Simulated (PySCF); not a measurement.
# CH₅BrSSi, a complex of two parts: NMR shifts, part 2 of 2

PySCF 2.14.0. Atoms count from 0, parts from 1.

## Step 5: Shielding tensors: 700 fs

What the job is given:

```
{"job": {"kind": "nmr", "xc": "PBE0", "basis": "pcSseg-1", "pop": false}, "charge": 0, "multiplicity": 1, "parts": [{"atoms": "0-4", "charge": 0, "multiplicity": 1}, {"atoms": "5-8", "charge": 0, "multiplicity": 1}]}
Si    -2.650026    -0.350740     0.260403
Br    -1.147886     0.332875     1.546621
H     -3.271044    -1.537375     0.936115
H     -3.538459     0.853839     0.241831
H     -2.013391    -0.776833    -1.008394
C      2.274141     1.167788     0.833663
S      1.776123     0.371112    -0.454121
H      3.272489     1.473479     0.892421
H      1.479908     1.315649     1.581957
```

Level: GIAO PBE0/pcSseg-1 NMR shielding, non-relativistic, gas phase.

The log of the run:

```text
coarse grid: 37600 points
cycle   1  E = -3301.9795429927  dE = -1.001e+00  |g| = 6.993e-01  |ddm| = 2.799e+00
cycle   2  E = -3301.9688768641  dE =  1.067e-02  |g| = 4.420e-01  |ddm| = 6.766e-01
cycle   3  E = -3301.9809537993  dE = -1.208e-02  |g| = 2.847e-01  |ddm| = 6.202e-01
cycle   4  E = -3302.0036539714  dE = -2.270e-02  |g| = 5.259e-02  |ddm| = 2.914e-01
cycle   5  E = -3302.0042686849  dE = -6.147e-04  |g| = 5.230e-03  |ddm| = 4.624e-02
cycle   6  E = -3302.0042758215  dE = -7.137e-06  |g| = 1.438e-03  |ddm| = 7.066e-03
final grid: 74816 points
cycle   7  E = -3302.0042852744  dE =  3.098e-07  |g| = 1.761e-03  |ddm| = 3.344e-03
cycle   8  E = -3302.0042838486  dE =  1.426e-06  |g| = 2.840e-03  |ddm| = 4.513e-03
cycle   9  E = -3302.0042861054  dE = -2.257e-06  |g| = 5.140e-04  |ddm| = 2.966e-03
cycle  10  E = -3302.0042861809  dE = -7.548e-08  |g| = 2.839e-05  |ddm| = 4.808e-04
cycle  11  E = -3302.0042861811  dE = -1.628e-10  |g| = 6.301e-06  |ddm| = 3.569e-05
converged SCF energy = -3302.0042861811

GIAO shielding tensors (ppm)
atom      isotropic    diamagn.    paramagn.     s11        s22        s33       span
  0 Si     399.848     878.440    -478.592    360.726    397.961    440.858     80.133
  1 Br    2884.441    3127.367    -242.925   2702.740   2948.060   3002.524    299.784
  2 H       25.933      26.990      -1.057     21.503     23.904     32.393     10.891
  3 H       25.589      26.945      -1.356     20.441     23.482     32.845     12.403
  4 H       25.948      28.258      -2.309     21.390     24.167     32.288     10.897
  5 C      -82.029     261.114    -343.143   -255.339   -152.956    162.208    417.548
  6 S     -949.252    1059.173   -2008.425  -3057.892   -641.023    851.158   3909.050
  7 H       19.473      29.733     -10.260     11.991     21.764     24.664     12.673
  8 H       19.273      32.610     -13.337     14.924     18.693     24.201      9.278
```

It took 10 s on 1 thread of Intel Xeon Platinum 8375C at 2.90GHz, shared host; peak memory 0.67 GiB.

In short: δ C5 269.0, Si0 -50.7, Br1 -262, S6 1453, H8 12.44, H7 12.24 ppm.

## Step 6: Shielding tensors: 850 fs

What the job is given:

```
{"job": {"kind": "nmr", "xc": "PBE0", "basis": "pcSseg-1", "pop": false}, "charge": 0, "multiplicity": 1, "parts": [{"atoms": "0-4", "charge": 0, "multiplicity": 1}, {"atoms": "5-8", "charge": 0, "multiplicity": 1}]}
Si    -2.632073    -0.246906     0.251193
Br    -1.278649     0.349266     1.770000
H     -1.902886    -0.815912    -0.805915
H     -3.477170    -1.115898     0.984626
H     -3.411385     0.881254    -0.166046
C      2.307968     0.363725     0.717532
S      1.747067    -0.098756    -0.703524
H      3.394925     0.262410     0.920040
H      1.727585     0.818343     1.515488
```

With the program's defaults for keys left out, this is: GIAO PBE0/pcSseg-1 NMR shielding, non-relativistic, gas phase.

The log of the run:

```text
coarse grid: 37600 points
cycle   1  E = -3301.9867606892  dE = -1.010e+00  |g| = 6.977e-01  |ddm| = 2.797e+00
cycle   2  E = -3301.9739822440  dE =  1.278e-02  |g| = 4.471e-01  |ddm| = 6.436e-01
cycle   3  E = -3301.9855463781  dE = -1.156e-02  |g| = 2.921e-01  |ddm| = 6.198e-01
cycle   4  E = -3302.0097141117  dE = -2.417e-02  |g| = 5.161e-02  |ddm| = 2.971e-01
cycle   5  E = -3302.0102882312  dE = -5.741e-04  |g| = 4.584e-03  |ddm| = 4.320e-02
cycle   6  E = -3302.0102931208  dE = -4.890e-06  |g| = 1.178e-03  |ddm| = 6.366e-03
final grid: 74816 points
cycle   7  E = -3302.0103173523  dE =  2.888e-07  |g| = 1.553e-03  |ddm| = 2.782e-03
cycle   8  E = -3302.0103157009  dE =  1.651e-06  |g| = 2.849e-03  |ddm| = 4.010e-03
cycle   9  E = -3302.0103180435  dE = -2.343e-06  |g| = 3.397e-04  |ddm| = 2.738e-03
cycle  10  E = -3302.0103180768  dE = -3.334e-08  |g| = 2.489e-05  |ddm| = 3.420e-04
cycle  11  E = -3302.0103180770  dE = -1.819e-10  |g| = 9.426e-06  |ddm| = 4.146e-05
converged SCF energy = -3302.0103180770

GIAO shielding tensors (ppm)
atom      isotropic    diamagn.    paramagn.     s11        s22        s33       span
  0 Si     402.176     879.036    -476.860    359.128    392.119    455.281     96.153
  1 Br    2931.123    3126.803    -195.680   2807.144   2955.034   3031.191    224.047
  2 H       27.283      29.425      -2.143     22.103     25.640     34.105     12.002
  3 H       26.960      28.385      -1.425     21.636     24.824     34.419     12.783
  4 H       27.159      28.401      -1.242     22.756     24.949     33.773     11.016
  5 C      -77.352     255.528    -332.880   -233.028   -154.038    155.008    388.036
  6 S     -816.599    1057.846   -1874.445  -2758.161   -531.574    839.937   3598.099
  7 H       19.893      26.643      -6.750     15.500     20.477     23.702      8.202
  8 H       19.464      31.931     -12.467     13.367     20.604     24.421     11.054
```

Wall time 10 s (1 thread of Intel Xeon Platinum 8375C at 2.90GHz, shared host); peak memory 0.67 GiB.

In short: δ C5 264.3, Si0 -53.0, Br1 -309, S6 1320, H8 12.25, H7 11.82 ppm.

## Step 7: NMR shieldings: 1000 fs

What the job is given:

```
{"job": {"kind": "nmr", "xc": "PBE0", "basis": "pcSseg-1", "pop": false}, "charge": 0, "multiplicity": 1, "parts": [{"atoms": "0-4", "charge": 0, "multiplicity": 1}, {"atoms": "5-8", "charge": 0, "multiplicity": 1}]}
Si    -2.803396    -0.649090     0.223101
Br    -1.565144     0.439967     1.636100
H     -2.403068    -0.237695    -1.181506
H     -2.521142    -2.146052     0.562051
H     -4.116817    -0.260937     0.707472
C      2.223502     0.299334     0.537682
S      1.560563    -0.151079    -0.835861
H      3.220887     0.638932     0.586050
H      1.786650     0.273928     1.576187
```

Method: GIAO PBE0/pcSseg-1 NMR shielding, non-relativistic, gas phase.

The log of the run:

```text
coarse grid: 37600 points
cycle   1  E = -3301.9873584338  dE = -1.127e+00  |g| = 6.957e-01  |ddm| = 2.761e+00
cycle   2  E = -3301.9808271728  dE =  6.531e-03  |g| = 4.146e-01  |ddm| = 6.387e-01
cycle   3  E = -3301.9911314837  dE = -1.030e-02  |g| = 2.675e-01  |ddm| = 5.723e-01
cycle   4  E = -3302.0111635704  dE = -2.003e-02  |g| = 5.268e-02  |ddm| = 2.765e-01
cycle   5  E = -3302.0118165438  dE = -6.530e-04  |g| = 6.732e-03  |ddm| = 4.748e-02
cycle   6  E = -3302.0118288368  dE = -1.229e-05  |g| = 1.776e-03  |ddm| = 8.444e-03
cycle   7  E = -3302.0118294894  dE = -6.527e-07  |g| = 5.378e-04  |ddm| = 2.316e-03
final grid: 74816 points
cycle   8  E = -3302.0118333736  dE =  5.385e-08  |g| = 7.811e-04  |ddm| = 1.446e-03
cycle   9  E = -3302.0118330968  dE =  2.768e-07  |g| = 1.287e-03  |ddm| = 1.794e-03
cycle  10  E = -3302.0118334993  dE = -4.025e-07  |g| = 2.175e-04  |ddm| = 1.185e-03
cycle  11  E = -3302.0118335105  dE = -1.121e-08  |g| = 1.254e-05  |ddm| = 2.173e-04
cycle  12  E = -3302.0118335105  dE = -4.366e-11  |g| = 2.104e-06  |ddm| = 1.537e-05
converged SCF energy = -3302.0118335105

GIAO shielding tensors (ppm)
atom      isotropic    diamagn.    paramagn.     s11        s22        s33       span
  0 Si     391.896     877.392    -485.497    359.691    386.884    429.112     69.422
  1 Br    2865.496    3127.357    -261.861   2797.351   2862.191   2936.947    139.595
  2 H       25.567      27.520      -1.953     21.429     23.642     31.629     10.200
  3 H       25.212      26.592      -1.380     21.173     23.318     31.144      9.971
  4 H       26.098      26.903      -0.805     20.934     24.238     33.124     12.190
  5 C      -73.597     254.444    -328.040   -220.930   -159.921    160.061    380.991
  6 S     -771.303    1057.880   -1829.182  -2685.273   -481.812    853.177   3538.450
  7 H       20.485      28.741      -8.256     15.568     22.246     23.642      8.074
  8 H       19.224      30.788     -11.565     13.703     20.383     23.584      9.881
```

Wall time 10 s (1 thread of Intel Xeon Platinum 8375C at 2.90GHz, shared host); peak memory 0.72 GiB.

In short: δ C5 260.5, Si0 -42.7, Br1 -243, S6 1275, H8 12.49, H7 11.23 ppm.

## Step 8: Side by side: NMR shifts

Shifts (ppm) of some atoms, chosen among heavy atoms and hydrogens apart, with basis size and wall time:

```
  frame     C5    H2    H3    H4    Si0   Br1    S6  functions   time
 250 fs  261.2  6.12  5.61  5.01  -37.1  -171  1340        131   15 s
 400 fs  266.8  4.69  4.69  5.14  -32.3  -201  1369        131  9.8 s
 550 fs  268.2  5.17  5.48  5.30  -39.9  -264  1357        131  9.7 s
 700 fs  269.0  5.78  6.13  5.77  -50.7  -262  1453        131   10 s
 850 fs  264.3  4.43  4.76  4.56  -53.0  -309  1320        131   10 s
1000 fs  260.5  6.15  6.51  5.62  -42.7  -243  1275        131   10 s
```

## Step 9: What came out

The summary covers parts 1 to 2.

```
                                       quantity                               value
 ¹³C shifts against TMS (PBE0/pcSseg-1, 250 fs)                           261.2 ppm
  ¹H shifts against TMS (PBE0/pcSseg-1, 250 fs)  12.21, 11.64, 6.12, 5.61, 5.01 ppm
²⁹Si shifts against TMS (PBE0/pcSseg-1, 250 fs)                           -37.1 ppm
⁷⁹Br shifts against HBr (PBE0/pcSseg-1, 250 fs)                            -171 ppm
 ³³S shifts against CS2 (PBE0/pcSseg-1, 250 fs)                            1340 ppm
                       range of the shift of S6                    1275 to 1453 ppm
```

In words: Shifts at one fixed geometry are not the observed spectrum, which averages over the motion. In the first frame run (250 fs): The widest tensor belongs to S6: span 3649 ppm, with a paramagnetic part of -1895 ppm. Across the 6 runs the shift of S6 moves most, between 1275 (1000 fs) and 1453 ppm (700 fs). Spin-orbit coupling is left out, which matters for shieldings and couplings at and beside the heavy atoms.
